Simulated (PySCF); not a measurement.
# H₈OSeSi₃: core binding energies at several levels of theory, part 2 of 4

PySCF 2.14.0. Atoms count from 0.

## (5) X-ray photoelectron lines: PBE0, X2C

What the job is given:

```
{"job": {"kind": "xps", "xc": "PBE0"}, "charge": 0, "multiplicity": 1}
O     -1.393949    -2.066073     0.217706
Si    -0.612389    -0.595784     0.202514
Si    -2.244127     1.021493    -0.213429
Se     0.970004    -0.538601    -1.466274
Si     2.649447     0.185298    -0.096270
H     -0.830261    -2.846762     0.258524
H      0.141804    -0.343452     1.475259
H     -1.595909     2.368303    -0.192488
H     -3.324520     0.983096     0.819535
H     -2.837370     0.780172    -1.562881
H      3.835032     0.399004    -0.974735
H      2.963837    -0.832576     0.949327
H      2.282437     1.468407     0.572645
```

With the program's defaults for keys left out, this is: delta-SCF UKS PBE0, pcX-2 on the ionised atom, pcseg-1 elsewhere, spin-free X2C.

What it wrote:

```text
ground state, core basis on atom 0 (O), 166 functions
  cycle   1  E = -3372.77581591  |g| = 7.42e-01
  cycle   2  E = -3372.57605291  |g| = 1.26e+00
  cycle   3  E = -3372.87905393  |g| = 9.27e-02
  cycle   4  E = -3372.88072898  |g| = 4.53e-02
  cycle   5  E = -3372.88139761  |g| = 7.33e-03
  cycle   6  E = -3372.88141621  |g| = 1.55e-03
  cycle   7  E = -3372.88141530  |g| = 4.06e-04
  E(ground) = -3372.88306579 Eh
hole in O 1s of atom 0
  cycle   1  E = -3352.29412215  |g| = 2.23e+00
  cycle   2  E = -3351.36926637  |g| = 2.30e+00
  cycle   3  E = -3352.97145305  |g| = 4.91e-01
  cycle   4  E = -3353.05606149  |g| = 2.90e-01
  cycle   5  E = -3353.11544456  |g| = 6.82e-02
  cycle   6  E = -3353.11826925  |g| = 1.61e-02
  cycle   7  E = -3353.11847105  |g| = 3.58e-03
  cycle   8  E = -3353.11848306  |g| = 7.91e-04
  cycle   9  E = -3353.11848324  |g| = 4.06e-04
  E(ion) = -3353.12005925 Eh   <S^2> = 0.7582   hole on atom = 1.000   binding energy = 537.779 eV
ground state, core basis on atom 1 (Si), 177 functions
  cycle   1  E = -3372.92173267  |g| = 2.15e-01
  cycle   2  E = -3372.92109968  |g| = 8.42e-02
  cycle   3  E = -3372.92085755  |g| = 8.91e-02
  cycle   4  E = -3372.92234280  |g| = 7.13e-03
  cycle   5  E = -3372.92235060  |g| = 1.39e-03
  cycle   6  E = -3372.92235115  |g| = 1.28e-04
  E(ground) = -3372.92469207 Eh
hole in Si 1s of atom 1
  cycle   1  E = -3304.02022292  |g| = 4.39e+00
  cycle   2  E = -3303.90387838  |g| = 2.17e+00
  cycle   3  E = -3304.49547651  |g| = 9.33e-01
  cycle   4  E = -3305.04301694  |g| = 3.24e-01
  cycle   5  E = -3305.11403403  |g| = 6.15e-02
  cycle   6  E = -3305.11619520  |g| = 2.30e-02
  cycle   7  E = -3305.11656127  |g| = 5.96e-03
  cycle   8  E = -3305.11657883  |g| = 1.99e-03
  cycle   9  E = -3305.11658239  |g| = 7.58e-04
  cycle  10  E = -3305.11658217  |g| = 1.49e-04
  E(ion) = -3305.11894808 Eh   <S^2> = 0.7520   hole on atom = 1.000   binding energy = 1845.088 eV
hole in Si 2p of atom 1
  cycle   1  E = -3368.63475563  |g| = 1.23e+00
  cycle   2  E = -3368.33091230  |g| = 1.23e+00
  cycle   3  E = -3368.89698670  |g| = 3.41e-01
  cycle   4  E = -3368.97622743  |g| = 8.73e-02
  cycle   5  E = -3368.98116978  |g| = 2.63e-02
  cycle   6  E = -3368.98164378  |g| = 5.17e-03
  cycle   7  E = -3368.98166044  |g| = 1.90e-03
  cycle   8  E = -3368.98166219  |g| = 9.63e-04
  cycle   9  E = -3368.98166209  |g| = 2.76e-04
  E(ion) = -3368.98398097 Eh   <S^2> = 0.7539   hole on atom = 1.002   binding energy = 107.232 eV
  2p3/2 = 106.991 eV   2p1/2 = 107.608 eV
ground state, core basis on atom 2 (Si), 177 functions
  cycle   1  E = -3372.91292229  |g| = 2.07e-01
  cycle   2  E = -3372.91295735  |g| = 2.47e-02
  cycle   3  E = -3372.91291245  |g| = 2.60e-02
  cycle   4  E = -3372.91303846  |g| = 6.05e-03
  cycle   5  E = -3372.91304252  |g| = 7.54e-04
  cycle   6  E = -3372.91304168  |g| = 1.17e-04
  E(ground) = -3372.91500018 Eh
hole in Si 1s of atom 2
  cycle   1  E = -3304.05655629  |g| = 4.38e+00
  cycle   2  E = -3304.42225643  |g| = 1.90e+00
  cycle   3  E = -3304.96460436  |g| = 5.37e-01
  cycle   4  E = -3305.11565364  |g| = 2.04e-01
  cycle   5  E = -3305.14337825  |g| = 6.43e-02
  cycle   6  E = -3305.14618025  |g| = 1.01e-02
  cycle   7  E = -3305.14624238  |g| = 4.78e-03
  cycle   8  E = -3305.14625307  |g| = 1.35e-03
  cycle   9  E = -3305.14625408  |g| = 3.29e-04
  E(ion) = -3305.14822780 Eh   <S^2> = 0.7520   hole on atom = 1.000   binding energy = 1844.028 eV
hole in Si 2p of atom 2
  cycle   1  E = -3368.66559469  |g| = 1.22e+00
  cycle   2  E = -3368.68755315  |g| = 9.25e-01
  cycle   3  E = -3368.98181808  |g| = 1.69e-01
  cycle   4  E = -3368.99953209  |g| = 7.67e-02
  cycle   5  E = -3369.00348703  |g| = 2.21e-02
  cycle   6  E = -3369.00382073  |g| = 3.72e-03
  cycle   7  E = -3369.00382827  |g| = 1.57e-03
  cycle   8  E = -3369.00382834  |g| = 7.68e-04
  cycle   9  E = -3369.00382862  |g| = 1.75e-04
  E(ion) = -3369.00588282 Eh   <S^2> = 0.7535   hole on atom = 1.002   binding energy = 106.373 eV
  2p3/2 = 106.158 eV   2p1/2 = 106.774 eV
ground state, core basis on atom 4 (Si), 177 functions
  cycle   1  E = -3372.91525205  |g| = 2.08e-01
  cycle   2  E = -3372.91531119  |g| = 2.48e-02
  cycle   3  E = -3372.91531922  |g| = 1.76e-02
  cycle   4  E = -3372.91537951  |g| = 3.39e-03
  cycle   5  E = -3372.91538461  |g| = 5.01e-04
  cycle   6  E = -3372.91538527  |g| = 1.32e-04
  E(ground) = -3372.91707399 Eh
hole in Si 1s of atom 4
  cycle   1  E = -3304.03109118  |g| = 4.38e+00
  cycle   2  E = -3304.18992303  |g| = 2.01e+00
  cycle   3  E = -3304.72065923  |g| = 7.55e-01
  cycle   4  E = -3305.05472552  |g| = 3.08e-01
  cycle   5  E = -3305.11893699  |g| = 6.71e-02
  cycle   6  E = -3305.12073995  |g| = 3.41e-02
  cycle   7  E = -3305.12117583  |g| = 9.23e-03
  cycle   8  E = -3305.12121904  |g| = 1.73e-03
  cycle   9  E = -3305.12122202  |g| = 3.65e-04
  E(ion) = -3305.12293381 Eh   <S^2> = 0.7521   hole on atom = 1.000   binding energy = 1844.773 eV
hole in Si 2p of atom 4
  cycle   1  E = -3368.64205142  |g| = 1.22e+00
  cycle   2  E = -3368.50694408  |g| = 1.07e+00
  cycle   3  E = -3368.91949231  |g| = 2.90e-01
  cycle   4  E = -3368.97745861  |g| = 8.31e-02
  cycle   5  E = -3368.98151129  |g| = 2.97e-02
  cycle   6  E = -3368.98190884  |g| = 9.23e-03
  cycle   7  E = -3368.98194592  |g| = 1.77e-03
  cycle   8  E = -3368.98194753  |g| = 7.16e-04
  cycle   9  E = -3368.98194971  |g| = 2.54e-04
  E(ion) = -3368.98364197 Eh   <S^2> = 0.7544   hole on atom = 1.002   binding energy = 107.034 eV
  2p3/2 = 106.787 eV   2p1/2 = 107.405 eV
```


Binding energies by hole, beside the orbital energy of the ground state; the difference holds orbital relaxation and, for a density functional, its self-interaction error:

```tsv
hole	stands for	environment	ΔSCF (eV; 2p as the shell's mean)	−ε (eV)	⟨S²⟩
O1s on O0	O0	oxygen bonded to Si, H	537.78	523.4	0.758
Si1s on Si1	Si1	silicon bonded to O, Se, Si, H	1845.09	1807.9	0.752
Si2p on Si1	Si1	silicon bonded to O, Se, Si, H	107.20	100.6	0.754
Si1s on Si2	Si2	silicon bonded to Si, 3 H	1844.03	1806.6	0.752
Si2p on Si2	Si2	silicon bonded to Si, 3 H	106.36	99.6	0.754
Si1s on Si4	Si4	silicon bonded to Se, 3 H	1844.77	1807.4	0.752
Si2p on Si4	Si4	silicon bonded to Se, 3 H	106.99	100.3	0.754
```

With the spin-orbit splitting: Si1 2p3/2 106.99, 2p1/2 107.61 eV; Si2 2p3/2 106.16, 2p1/2 106.77 eV; Si4 2p3/2 106.79, 2p1/2 107.40 eV. The table gives each 2p level as the mean over the whole 2p shell (two parts 2p3/2, one part 2p1/2), which differs a little from the single hole in the log.

## (6) Core holes by ΔSCF: PBE, X2C

Settings changed since step 5:

```diff
@@ -1,2 +1,2 @@
-{"job": {"kind": "xps", "xc": "PBE0"}, "charge": 0, "multiplicity": 1}
+{"job": {"kind": "xps", "xc": "PBE"}, "charge": 0, "multiplicity": 1}
 O     -1.393949    -2.066073     0.217706
```

Level: delta-SCF UKS PBE, pcX-2 on the ionised atom, pcseg-1 elsewhere, spin-free X2C.

What it wrote:

```text
ground state, core basis on atom 0 (O), 166 functions
  cycle   1  E = -3372.58594358  |g| = 8.73e-01
  cycle   2  E = -3371.73197194  |g| = 2.17e+00
  cycle   3  E = -3372.71399066  |g| = 2.08e-01
  cycle   4  E = -3372.72145948  |g| = 1.43e-01
  cycle   5  E = -3372.72824982  |g| = 3.37e-02
  cycle   6  E = -3372.72865857  |g| = 8.96e-03
  cycle   7  E = -3372.72868464  |g| = 2.08e-03
  cycle   8  E = -3372.72869004  |g| = 4.17e-04
  E(ground) = -3372.73100674 Eh
hole in O 1s of atom 0
  cycle   1  E = -3352.14963186  |g| = 2.25e+00
  cycle   2  E = -3349.55747808  |g| = 2.85e+00
  cycle   3  E = -3352.60560916  |g| = 7.36e-01
  cycle   4  E = -3352.67478725  |g| = 6.23e-01
  cycle   5  E = -3352.95016648  |g| = 1.88e-01
  cycle   6  E = -3352.97385015  |g| = 6.74e-02
  cycle   7  E = -3352.97727487  |g| = 1.71e-02
  cycle   8  E = -3352.97747870  |g| = 3.76e-03
  cycle   9  E = -3352.97748914  |g| = 1.25e-03
  cycle  10  E = -3352.97748803  |g| = 2.47e-04
  E(ion) = -3352.97972888 Eh   <S^2> = 0.7567   hole on atom = 1.000   binding energy = 537.460 eV
ground state, core basis on atom 1 (Si), 177 functions
  cycle   1  E = -3372.76917432  |g| = 2.73e-01
  cycle   2  E = -3372.76748895  |g| = 1.15e-01
  cycle   3  E = -3372.76435433  |g| = 1.68e-01
  cycle   4  E = -3372.76980354  |g| = 1.95e-02
  cycle   5  E = -3372.76987655  |g| = 5.35e-03
  cycle   6  E = -3372.76988192  |g| = 6.33e-04
  cycle   7  E = -3372.76988305  |g| = 2.53e-04
  E(ground) = -3372.77316132 Eh
hole in Si 1s of atom 1
  cycle   1  E = -3303.90436349  |g| = 4.42e+00
  cycle   2  E = -3302.22083678  |g| = 2.88e+00
  cycle   3  E = -3300.61725845  |g| = 2.06e+00
  cycle   4  E = -3304.17613688  |g| = 1.23e+00
  cycle   5  E = -3304.93630945  |g| = 3.89e-01
  cycle   6  E = -3304.98079304  |g| = 2.32e-01
  cycle   7  E = -3305.00921342  |g| = 4.01e-02
  cycle   8  E = -3305.01038654  |g| = 9.06e-03
  cycle   9  E = -3305.01044632  |g| = 2.08e-03
  cycle  10  E = -3305.01044827  |g| = 3.75e-04
  E(ion) = -3305.01375470 Eh   <S^2> = 0.7515   hole on atom = 1.000   binding energy = 1843.827 eV
hole in Si 2p of atom 1
  cycle   1  E = -3368.49427343  |g| = 1.24e+00
  cycle   2  E = -3367.19820261  |g| = 1.83e+00
  cycle   3  E = -3368.59595425  |g| = 5.59e-01
  cycle   4  E = -3368.80241030  |g| = 2.50e-01
  cycle   5  E = -3368.83194923  |g| = 1.66e-01
  cycle   6  E = -3368.84390806  |g| = 4.37e-02
  cycle   7  E = -3368.84474656  |g| = 1.21e-02
  cycle   8  E = -3368.84484520  |g| = 3.99e-03
  cycle   9  E = -3368.84485851  |g| = 7.76e-04
  cycle  10  E = -3368.84485891  |g| = 1.45e-04
  E(ion) = -3368.84810469 Eh   <S^2> = 0.7523   hole on atom = 1.002   binding energy = 106.806 eV
  2p3/2 = 106.556 eV   2p1/2 = 107.182 eV
ground state, core basis on atom 2 (Si), 177 functions
  cycle   1  E = -3372.76120092  |g| = 2.66e-01
  cycle   2  E = -3372.76108788  |g| = 4.56e-02
  cycle   3  E = -3372.76049847  |g| = 6.40e-02
  cycle   4  E = -3372.76139363  |g| = 1.55e-02
  cycle   5  E = -3372.76143478  |g| = 3.73e-03
  cycle   6  E = -3372.76143860  |g| = 5.28e-04
  cycle   7  E = -3372.76143801  |g| = 1.27e-04
  E(ground) = -3372.76419422 Eh
hole in Si 1s of atom 2
  cycle   1  E = -3303.93771272  |g| = 4.42e+00
  cycle   2  E = -3300.95238490  |g| = 2.99e+00
  cycle   3  E = -3288.83120001  |g| = 2.77e+00
  cycle   4  E = -3302.74867993  |g| = 1.31e+00
  cycle   5  E = -3304.72147628  |g| = 6.09e-01
  cycle   6  E = -3304.94603081  |g| = 4.06e-01
  cycle   7  E = -3305.02541845  |g| = 1.63e-01
  cycle   8  E = -3305.03339119  |g| = 7.86e-02
  cycle   9  E = -3305.03669747  |g| = 1.80e-02
  cycle  10  E = -3305.03691146  |g| = 3.68e-03
  cycle  11  E = -3305.03692082  |g| = 1.75e-03
  cycle  12  E = -3305.03692404  |g| = 4.77e-04
  E(ion) = -3305.03971039 Eh   <S^2> = 0.7515   hole on atom = 1.000   binding energy = 1842.877 eV
hole in Si 2p of atom 2
  cycle   1  E = -3368.52275709  |g| = 1.23e+00
  cycle   2  E = -3366.47412176  |g| = 1.86e+00
  cycle   3  E = -3368.56095416  |g| = 5.93e-01
  cycle   4  E = -3368.83976275  |g| = 1.97e-01
  cycle   5  E = -3368.84964564  |g| = 1.59e-01
  cycle   6  E = -3368.86358073  |g| = 4.83e-02
  cycle   7  E = -3368.86453168  |g| = 1.60e-02
  cycle   8  E = -3368.86469680  |g| = 4.12e-03
  cycle   9  E = -3368.86470835  |g| = 1.14e-03
  cycle  10  E = -3368.86471016  |g| = 3.00e-04
  E(ion) = -3368.86759707 Eh   <S^2> = 0.7521   hole on atom = 1.002   binding energy = 106.032 eV
  2p3/2 = 105.813 eV   2p1/2 = 106.436 eV
ground state, core basis on atom 4 (Si), 177 functions
  cycle   1  E = -3372.76375897  |g| = 2.67e-01
  cycle   2  E = -3372.76373627  |g| = 4.36e-02
  cycle   3  E = -3372.76357281  |g| = 4.12e-02
  cycle   4  E = -3372.76396723  |g| = 1.12e-02
  cycle   5  E = -3372.76400526  |g| = 2.19e-03
  cycle   6  E = -3372.76400364  |g| = 6.39e-04
  cycle   7  E = -3372.76400854  |g| = 1.29e-04
  E(ground) = -3372.76641515 Eh
hole in Si 1s of atom 4
  cycle   1  E = -3303.91488022  |g| = 4.42e+00
  cycle   2  E = -3300.40655724  |g| = 3.38e+00
  cycle   3  E = -3289.77964462  |g| = 3.24e+00
  cycle   4  E = -3304.76072491  |g| = 5.46e-01
  cycle   5  E = -3304.85985797  |g| = 4.91e-01
  cycle   6  E = -3304.99571184  |g| = 1.53e-01
  cycle   7  E = -3305.01039605  |g| = 7.34e-02
  cycle   8  E = -3305.01420152  |g| = 1.91e-02
  cycle   9  E = -3305.01437147  |g| = 6.98e-03
  cycle  10  E = -3305.01439844  |g| = 1.91e-03
  cycle  11  E = -3305.01440126  |g| = 3.36e-04
  E(ion) = -3305.01683274 Eh   <S^2> = 0.7516   hole on atom = 1.000   binding energy = 1843.560 eV
hole in Si 2p of atom 4
  cycle   1  E = -3368.50134527  |g| = 1.23e+00
  cycle   2  E = -3366.50088516  |g| = 2.14e+00
  cycle   3  E = -3368.53475999  |g| = 7.45e-01
  cycle   4  E = -3368.79958408  |g| = 3.38e-01
  cycle   5  E = -3368.82383465  |g| = 1.75e-01
  cycle   6  E = -3368.84357854  |g| = 4.31e-02
  cycle   7  E = -3368.84468475  |g| = 1.07e-02
  cycle   8  E = -3368.84475754  |g| = 4.54e-03
  cycle   9  E = -3368.84477367  |g| = 1.29e-03
  cycle  10  E = -3368.84477353  |g| = 2.94e-04
  E(ion) = -3368.84718162 Eh   <S^2> = 0.7525   hole on atom = 1.002   binding energy = 106.648 eV
  2p3/2 = 106.390 eV   2p1/2 = 107.015 eV
```


The holes in one table. −ε is the ground-state orbital energy:

```tsv
hole	stands for	environment	ΔSCF (eV; 2p as the shell's mean)	−ε (eV)	⟨S²⟩
O1s on O0	O0	oxygen bonded to Si, H	537.46	511.0	0.757
Si1s on Si1	Si1	silicon bonded to O, Se, Si, H	1843.83	1784.6	0.752
Si2p on Si1	Si1	silicon bonded to O, Se, Si, H	106.76	95.1	0.752
Si1s on Si2	Si2	silicon bonded to Si, 3 H	1842.88	1783.5	0.752
Si2p on Si2	Si2	silicon bonded to Si, 3 H	106.02	94.1	0.752
Si1s on Si4	Si4	silicon bonded to Se, 3 H	1843.56	1784.2	0.752
Si2p on Si4	Si4	silicon bonded to Se, 3 H	106.60	94.7	0.753
```

With the spin-orbit splitting: Si1 2p3/2 106.56, 2p1/2 107.18 eV; Si2 2p3/2 105.81, 2p1/2 106.44 eV; Si4 2p3/2 106.39, 2p1/2 107.02 eV. The table gives each 2p level as the mean over the whole 2p shell (two parts 2p3/2, one part 2p1/2), which differs a little from the single hole in the log.

(Continued in part 3 of 4.)

Time and hardware: 9 timed runs behind this (inputs of 13 atoms) took 36 s to 3.5 min of wall time each (median 55 s), on one thread of Arm Neoverse V1. The hosts were shared with other jobs.
